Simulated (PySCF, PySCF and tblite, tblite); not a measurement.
# C₇H₁₄O: conformers and averaged spectra, part 3 of 3

PySCF and tblite. Atoms count from 0. Earlier steps stand in the parts before.

### 12 Shieldings, conformer 1: KT2/pcSseg-1

The job: settings as JSON, then the geometry in Å.

```
{"job": {"xc": "KT2", "basis": "pcSseg-1", "kind": "nmr", "pop": false}, "charge": 0, "multiplicity": 1}
C      3.016598     0.118584    -0.350666
O      1.870908    -0.563335    -0.752599
C      0.714197    -0.292746    -0.001455
C     -0.289763    -1.393626    -0.303188
C     -1.603758    -1.182385     0.438855
C     -2.195909     0.191972     0.144769
C     -1.191534     1.299184     0.445154
C      0.119852     1.081769    -0.302972
H      3.240388    -0.046804     0.722537
H      2.954393     1.210920    -0.518161
H      3.859009    -0.266691    -0.942640
H      0.965202    -0.332815     1.082754
H      0.162172    -2.366375    -0.053727
H     -0.464666    -1.397426    -1.393364
H     -1.428726    -1.275708     1.526181
H     -2.319425    -1.977160     0.173866
H     -3.121488     0.344521     0.723386
H     -2.482218     0.242830    -0.921471
H     -0.991292     1.321403     1.532061
H     -1.613335     2.285056     0.191440
H     -0.049472     1.140738    -1.392806
H      0.838453     1.877481    -0.048803
```

Output:

```text
coarse grid: 17368 points
cycle   1  E = -356.0871822933  dE =  6.841e-01  |g| = 7.775e-01  |ddm| = 4.041e+00
cycle   2  E = -355.7843370700  dE =  3.028e-01  |g| = 1.410e+00  |ddm| = 2.761e+00
cycle   3  E = -356.2222651966  dE = -4.379e-01  |g| = 1.673e-01  |ddm| = 2.161e+00
cycle   4  E = -356.2271013812  dE = -4.836e-03  |g| = 7.778e-02  |ddm| = 2.267e-01
cycle   5  E = -356.2283876969  dE = -1.286e-03  |g| = 1.788e-02  |ddm| = 8.494e-02
cycle   6  E = -356.2284540659  dE = -6.637e-05  |g| = 6.321e-03  |ddm| = 2.468e-02
cycle   7  E = -356.2284629463  dE = -8.880e-06  |g| = 1.294e-03  |ddm| = 5.941e-03
final grid: 164872 points
cycle   8  E = -356.2704272231  dE = -3.178e-04  |g| = 1.771e-02  |ddm| = 6.722e-02
cycle   9  E = -356.2703082338  dE =  1.190e-04  |g| = 2.775e-02  |ddm| = 4.448e-02
cycle  10  E = -356.2705015504  dE = -1.933e-04  |g| = 2.233e-03  |ddm| = 3.032e-02
cycle  11  E = -356.2705025087  dE = -9.583e-07  |g| = 8.076e-04  |ddm| = 2.603e-03
cycle  12  E = -356.2705026401  dE = -1.314e-07  |g| = 2.358e-04  |ddm| = 7.623e-04
cycle  13  E = -356.2705026493  dE = -9.269e-09  |g| = 8.842e-05  |ddm| = 3.361e-04
cycle  14  E = -356.2705026511  dE = -1.813e-09  |g| = 7.954e-06  |ddm| = 9.211e-05
cycle  15  E = -356.2705026512  dE = -1.273e-11  |g| = 3.419e-06  |ddm| = 1.248e-05
converged SCF energy = -356.2705026512

GIAO shielding tensors (ppm)
atom      isotropic    diamagn.    paramagn.     s11        s22        s33       span
  0 C      126.741     244.226    -117.485     89.807    108.743    181.674     91.867
  1 O      273.168     396.576    -123.408    233.225    260.915    325.365     92.139
  2 C      100.608     248.476    -147.869     74.068     82.862    144.893     70.825
  3 C      145.878     247.851    -101.973    137.987    142.647    157.000     19.013
  4 C      153.870     248.964     -95.094    147.948    150.765    162.897     14.949
  5 C      153.263     248.798     -95.536    148.822    154.699    156.267      7.445
  6 C      154.712     248.933     -94.221    149.177    150.326    164.632     15.455
  7 C      150.548     251.336    -100.788    132.787    154.147    164.711     31.923
  8 H       28.253      28.982      -0.729     24.562     25.650     34.546      9.984
  9 H       27.519      29.516      -1.998     22.875     25.866     33.815     10.940
 10 H       27.519      27.196       0.323     23.639     24.982     33.936     10.297
 11 H       28.449      33.974      -5.526     26.041     29.373     29.932      3.891
 12 H       29.357      30.639      -1.282     25.078     28.230     34.763      9.685
 13 H       30.056      31.633      -1.576     26.815     29.187     34.167      7.352
 14 H       29.863      30.865      -1.001     26.171     28.163     35.256      9.085
 15 H       29.415      28.562       0.853     24.428     27.467     36.349     11.921
 16 H       29.617      28.288       1.328     25.123     27.461     36.266     11.144
 17 H       30.103      30.331      -0.228     26.613     28.051     35.645      9.031
 18 H       29.995      31.338      -1.343     26.167     28.362     35.456      9.289
 19 H       29.391      29.226       0.164     24.309     27.600     36.263     11.954
 20 H       30.481      32.550      -2.069     27.182     29.408     34.854      7.672
 21 H       28.881      32.344      -3.464     23.525     29.220     33.897     10.372
```

It took 53 s on 1 thread of Arm Neoverse V1, shared host; peak memory 0.98 GiB.

In short: HOMO -5.78 eV, LUMO 0.49 eV; dipole 1.10 D.

### 13 Single-point energy, conformer 1: CAM-B3LYP/def2-SVP

Changed since step 12:

```diff
@@ -1,2 +1,2 @@
-{"job": {"xc": "KT2", "basis": "pcSseg-1", "kind": "nmr", "pop": false}, "charge": 0, "multiplicity": 1}
+{"job": {"xc": "CAM-B3LYP", "basis": "def2-SVP", "kind": "sp"}, "charge": 0, "multiplicity": 1}
 C      3.016598     0.118584    -0.350666
```

Output:

```text
coarse grid: 17368 points
cycle   1  E = -349.7985758028  dE =  1.101e+00  |g| = 5.806e-01  |ddm| = 4.629e+00
cycle   2  E = -349.7882849313  dE =  1.029e-02  |g| = 6.680e-01  |ddm| = 1.496e+00
cycle   3  E = -349.8697730143  dE = -8.149e-02  |g| = 5.873e-02  |ddm| = 8.473e-01
cycle   4  E = -349.8702803323  dE = -5.073e-04  |g| = 3.080e-02  |ddm| = 7.363e-02
cycle   5  E = -349.8705075682  dE = -2.272e-04  |g| = 4.770e-03  |ddm| = 3.601e-02
cycle   6  E = -349.8705129400  dE = -5.372e-06  |g| = 7.735e-04  |ddm| = 6.460e-03
final grid: 164872 points
cycle   7  E = -349.9486822892  dE = -4.749e-05  |g| = 4.359e-03  |ddm| = 3.475e-02
cycle   8  E = -349.9486823460  dE = -5.679e-08  |g| = 4.575e-03  |ddm| = 9.592e-03
cycle   9  E = -349.9486871415  dE = -4.796e-06  |g| = 4.359e-04  |ddm| = 4.494e-03
cycle  10  E = -349.9486871707  dE = -2.917e-08  |g| = 2.397e-04  |ddm| = 8.056e-04
cycle  11  E = -349.9486871819  dE = -1.124e-08  |g| = 3.510e-05  |ddm| = 3.089e-04
cycle  12  E = -349.9486871822  dE = -2.823e-10  |g| = 9.171e-06  |ddm| = 5.399e-05
converged SCF energy = -349.9486871822
```

Run time: 14 s. Hardware: 1 thread of Arm Neoverse V1, shared host; peak memory 0.92 GiB.

This run: HOMO -8.48 eV, LUMO 2.58 eV; dipole 1.17 D.

### 14 Shieldings, conformer 2: KT2/pcSseg-1

The job: settings as JSON, then the geometry in Å.

```
{"job": {"xc": "KT2", "basis": "pcSseg-1", "kind": "nmr", "pop": false}, "charge": 0, "multiplicity": 1}
C     -2.682042     0.207215    -0.361486
O     -1.447463    -0.382965    -0.612246
C     -0.639432    -0.599309     0.524928
C     -0.073860     0.707087     1.086807
C      0.841922     1.392255     0.078397
C      1.964466     0.461370    -0.370115
C      1.412201    -0.851261    -0.917011
C      0.486551    -1.527474     0.089395
H     -3.257424    -0.351608     0.403256
H     -3.254593     0.198127    -1.300237
H     -2.601040     1.257776    -0.022450
H     -1.247957    -1.099574     1.307463
H      0.487298     0.467753     2.007193
H     -0.890568     1.379633     1.395940
H      1.254902     2.319898     0.506738
H      0.243334     1.687355    -0.800199
H      2.623001     0.248438     0.492146
H      2.594774     0.957166    -1.126138
H      2.233603    -1.531995    -1.193447
H      0.839879    -0.651411    -1.838030
H      0.045776    -2.441873    -0.337837
H      1.056259    -1.827216     0.986085
```

Output:

```text
coarse grid: 17368 points
cycle   1  E = -356.0835424286  dE =  6.862e-01  |g| = 7.918e-01  |ddm| = 4.034e+00
cycle   2  E = -355.7063171152  dE =  3.772e-01  |g| = 1.532e+00  |ddm| = 2.862e+00
cycle   3  E = -356.2226704393  dE = -5.164e-01  |g| = 1.764e-01  |ddm| = 2.308e+00
cycle   4  E = -356.2282348924  dE = -5.564e-03  |g| = 7.993e-02  |ddm| = 2.420e-01
cycle   5  E = -356.2295636157  dE = -1.329e-03  |g| = 2.060e-02  |ddm| = 8.902e-02
cycle   6  E = -356.2296508949  dE = -8.728e-05  |g| = 6.590e-03  |ddm| = 2.623e-02
cycle   7  E = -356.2296603643  dE = -9.469e-06  |g| = 1.282e-03  |ddm| = 6.130e-03
final grid: 164872 points
cycle   8  E = -356.2712081870  dE = -3.023e-04  |g| = 1.898e-02  |ddm| = 6.713e-02
cycle   9  E = -356.2710438422  dE =  1.643e-04  |g| = 3.182e-02  |ddm| = 4.968e-02
cycle  10  E = -356.2712927805  dE = -2.489e-04  |g| = 2.916e-03  |ddm| = 3.488e-02
cycle  11  E = -356.2712943267  dE = -1.546e-06  |g| = 1.004e-03  |ddm| = 3.195e-03
cycle  12  E = -356.2712945232  dE = -1.965e-07  |g| = 2.508e-04  |ddm| = 1.004e-03
cycle  13  E = -356.2712945345  dE = -1.126e-08  |g| = 8.807e-05  |ddm| = 3.337e-04
cycle  14  E = -356.2712945364  dE = -1.909e-09  |g| = 8.809e-06  |ddm| = 9.069e-05
cycle  15  E = -356.2712945364  dE = -1.683e-11  |g| = 3.344e-06  |ddm| = 1.438e-05
converged SCF energy = -356.2712945364

GIAO shielding tensors (ppm)
atom      isotropic    diamagn.    paramagn.     s11        s22        s33       span
  0 C      126.656     244.133    -117.477     90.841    107.145    181.982     91.141
  1 O      289.707     399.652    -109.945    258.101    288.337    322.682     64.581
  2 C      104.777     248.283    -143.506     80.223     86.448    147.660     67.437
  3 C      154.721     250.873     -96.152    139.670    154.129    170.364     30.694
  4 C      159.558     247.993     -88.436    150.330    156.434    171.909     21.579
  5 C      152.291     248.641     -96.350    147.971    154.089    154.811      6.840
  6 C      158.426     247.756     -89.330    150.346    156.236    168.696     18.350
  7 C      146.468     248.490    -102.022    135.359    148.084    155.959     20.601
  8 H       28.341      28.370      -0.029     24.318     25.686     35.019     10.701
  9 H       27.441      28.172      -0.730     23.543     24.813     33.967     10.425
 10 H       27.629      30.086      -2.457     23.091     25.927     33.869     10.779
 11 H       27.969      32.520      -4.551     25.394     26.665     31.848      6.454
 12 H       30.178      32.070      -1.892     27.120     27.860     35.553      8.433
 13 H       28.971      31.995      -3.024     24.707     28.247     33.960      9.253
 14 H       29.923      29.423       0.500     24.882     27.978     36.909     12.028
 15 H       29.429      31.538      -2.110     25.674     28.858     33.753      8.079
 16 H       29.965      30.104      -0.140     26.239     28.320     35.335      9.096
 17 H       29.526      28.695       0.831     25.114     27.313     36.150     11.036
 18 H       29.902      28.612       1.290     24.990     27.779     36.937     11.947
 19 H       29.248      30.947      -1.699     25.735     28.425     33.583      7.847
 20 H       29.374      30.240      -0.866     25.402     27.558     35.163      9.761
 21 H       29.780      30.981      -1.201     26.745     27.681     34.914      8.169
```

Wall time 54 s (1 thread of Arm Neoverse V1, shared host); peak memory 0.98 GiB.

In short: HOMO -5.83 eV, LUMO 0.39 eV; dipole 0.96 D.

### 15 Single-point energy, conformer 2: CAM-B3LYP/def2-SVP

Changed since step 14:

```diff
@@ -1,2 +1,2 @@
-{"job": {"xc": "KT2", "basis": "pcSseg-1", "kind": "nmr", "pop": false}, "charge": 0, "multiplicity": 1}
+{"job": {"xc": "CAM-B3LYP", "basis": "def2-SVP", "kind": "sp"}, "charge": 0, "multiplicity": 1}
 C     -2.682042     0.207215    -0.361486
```

Output:

```text
coarse grid: 17368 points
cycle   1  E = -349.7964664585  dE =  1.100e+00  |g| = 5.898e-01  |ddm| = 4.611e+00
cycle   2  E = -349.7791248933  dE =  1.734e-02  |g| = 7.004e-01  |ddm| = 1.267e+00
cycle   3  E = -349.8702295469  dE = -9.110e-02  |g| = 5.635e-02  |ddm| = 7.225e-01
cycle   4  E = -349.8707108500  dE = -4.813e-04  |g| = 2.835e-02  |ddm| = 7.028e-02
cycle   5  E = -349.8708988160  dE = -1.880e-04  |g| = 5.173e-03  |ddm| = 3.347e-02
cycle   6  E = -349.8709049962  dE = -6.180e-06  |g| = 8.972e-04  |ddm| = 7.196e-03
final grid: 164872 points
cycle   7  E = -349.9488392999  dE = -4.594e-05  |g| = 4.416e-03  |ddm| = 3.098e-02
cycle   8  E = -349.9488394313  dE = -1.314e-07  |g| = 4.576e-03  |ddm| = 9.592e-03
cycle   9  E = -349.9488442628  dE = -4.832e-06  |g| = 3.603e-04  |ddm| = 4.371e-03
cycle  10  E = -349.9488442802  dE = -1.733e-08  |g| = 2.360e-04  |ddm| = 6.400e-04
cycle  11  E = -349.9488442911  dE = -1.094e-08  |g| = 3.778e-05  |ddm| = 2.645e-04
cycle  12  E = -349.9488442914  dE = -2.976e-10  |g| = 9.614e-06  |ddm| = 4.989e-05
converged SCF energy = -349.9488442914
```

Wall time 15 s (1 thread of Arm Neoverse V1, shared host); peak memory 0.92 GiB.

Key values: HOMO -8.54 eV, LUMO 2.50 eV; dipole 1.08 D.

### 16 Averages: properties at KT2/pcSseg-1

The job: settings as JSON, then the geometry in Å.

```
{"job": {"study": "conf", "smiles": "COC1CCCCC1", "search": {"seed": 9217, "n_embed": 90, "ff_keep": 18, "window": 3.0, "nmax": 7, "temps": [150, 200, 250, 298.15, 400], "t_ref": 298.15, "order": 0.001, "geom": true}, "level": {"nmr": {"xc": "KT2", "basis": "pcSseg-1"}, "sp": {"xc": "CAM-B3LYP", "basis": "def2-SVP"}, "change": "KT2/pcSseg-1; energies CAM-B3LYP/def2-SVP", "top": 4}, "kind": "conf"}, "charge": 0, "multiplicity": 1}
C     -2.682042     0.207215    -0.361486
O     -1.447463    -0.382965    -0.612246
C     -0.639432    -0.599309     0.524928
C     -0.073860     0.707087     1.086807
C      0.841922     1.392255     0.078397
C      1.964466     0.461370    -0.370115
C      1.412201    -0.851261    -0.917011
C      0.486551    -1.527474     0.089395
H     -3.257424    -0.351608     0.403256
H     -3.254593     0.198127    -1.300237
H     -2.601040     1.257776    -0.022450
H     -1.247957    -1.099574     1.307463
H      0.487298     0.467753     2.007193
H     -0.890568     1.379633     1.395940
H      1.254902     2.319898     0.506738
H      0.243334     1.687355    -0.800199
H      2.623001     0.248438     0.492146
H      2.594774     0.957166    -1.126138
H      2.233603    -1.531995    -1.193447
H      0.839879    -0.651411    -1.838030
H      0.045776    -2.441873    -0.337837
H      1.056259    -1.827216     0.986085
```

Output:

```text
conformer  sym    E(xTB)   E(DFT)   G(298.15 K)  weight  dipole/D
    1     C1      0.000    0.391    0.301   0.3755    1.174
    2     C1      0.604    0.000    0.000   0.6245    1.083

mean shielding (ppm) by class
class atoms           150 K      200 K      250 K   298.15 K      400 K
  0 C  0            126.677    126.682    126.686    126.688    126.692
  1 O  1            285.736    284.707    283.996    283.497    282.786
  2 C  2            103.776    103.517    103.337    103.211    103.032
  3 C  3,7          150.023    149.874    149.772      149.7    149.598
  4 C  4,6          157.863    157.571    157.369    157.227    157.025
  5 C  5            152.524    152.584    152.626    152.656    152.697
  6 H  8,9,10        27.794     27.791      27.79     27.789     27.787
  7 H  11            28.084     28.114     28.135     28.149      28.17
  8 H  12,21         29.772     29.719     29.682     29.656     29.619
  9 H  13,20         29.436     29.504     29.551     29.584     29.631
 10 H  14,18         29.917     29.918     29.918     29.919      29.92
 11 H  15,19         29.354     29.358      29.36     29.362     29.365
 12 H  16            29.881     29.859     29.844     29.834     29.819
 13 H  17            29.665       29.7     29.725     29.743     29.767
```

Wall time 2.3 min (1 thread of Arm Neoverse V1, shared host). This counts the runs that the step sums up.

Against the first level, at 298 K (shifts, ppm; largest changes first):

```tsv
atoms	wB97X-D/pcSseg-1 in chloroform	KT2/pcSseg-1	change
O1	37.6	47.2	+9.6
C5	27.9	30.6	+2.6
C2	79.0	80.0	+1.0
H13, H20	1.07	1.59	+0.52
C4, C6	25.6	26.0	+0.4
C3, C7	33.2	33.5	+0.4
H17	1.11	1.44	+0.33
H15, H19	1.55	1.82	+0.27
H11	2.77	3.03	+0.26
H14, H18	1.10	1.26	+0.16
```

Weights: from B3LYP/def2-SVPD in chloroform energies 1: 75 %, 2: 25 %; from CAM-B3LYP/def2-SVP energies 1: 38 %, 2: 62 % (with a dispersion term where the level has one and the same thermal terms, so they don't follow from the SCF energies alone). Times: 5.2 min and 2.3 min.

### 17 Outcome

This closing draws on all 3 parts.

| quantity | value |
| --- | --- |
| conformers | 2; the first in weight is no. 1 (C1), 75 % at 298 K |
| root-mean-square dipole | 1.56 D |
| averaged ¹³C shifts (wB97X-D/pcSseg-1 in chloroform) | 79.0, 56.6, 33.2, 27.9, 25.6 ppm |
| averaged ¹H shifts (wB97X-D/pcSseg-1 in chloroform) | 3.34, 2.77, 1.68, 1.55, 1.33, 1.11, 1.10, 1.07 ppm |

**Reading.** Conformer 1 leads with 75 % at 298 K, and its share goes from 89 % at 150 K to 71 % at 400 K. Among conformers over 5 %, H13, H20 differ by 0.97 ppm, while the average moves by 0.18 ppm from 150 to 400 K. Among vicinal couplings, H13–H14 differs most between the conformers listed (14.9 for no. 1, 3.2 for no. 2; average 12.0 Hz). Between wB97X-D/pcSseg-1 in chloroform and KT2/pcSseg-1, O1 changes most, by 9.6 ppm; the energies behind the two averages rank different conformers first.
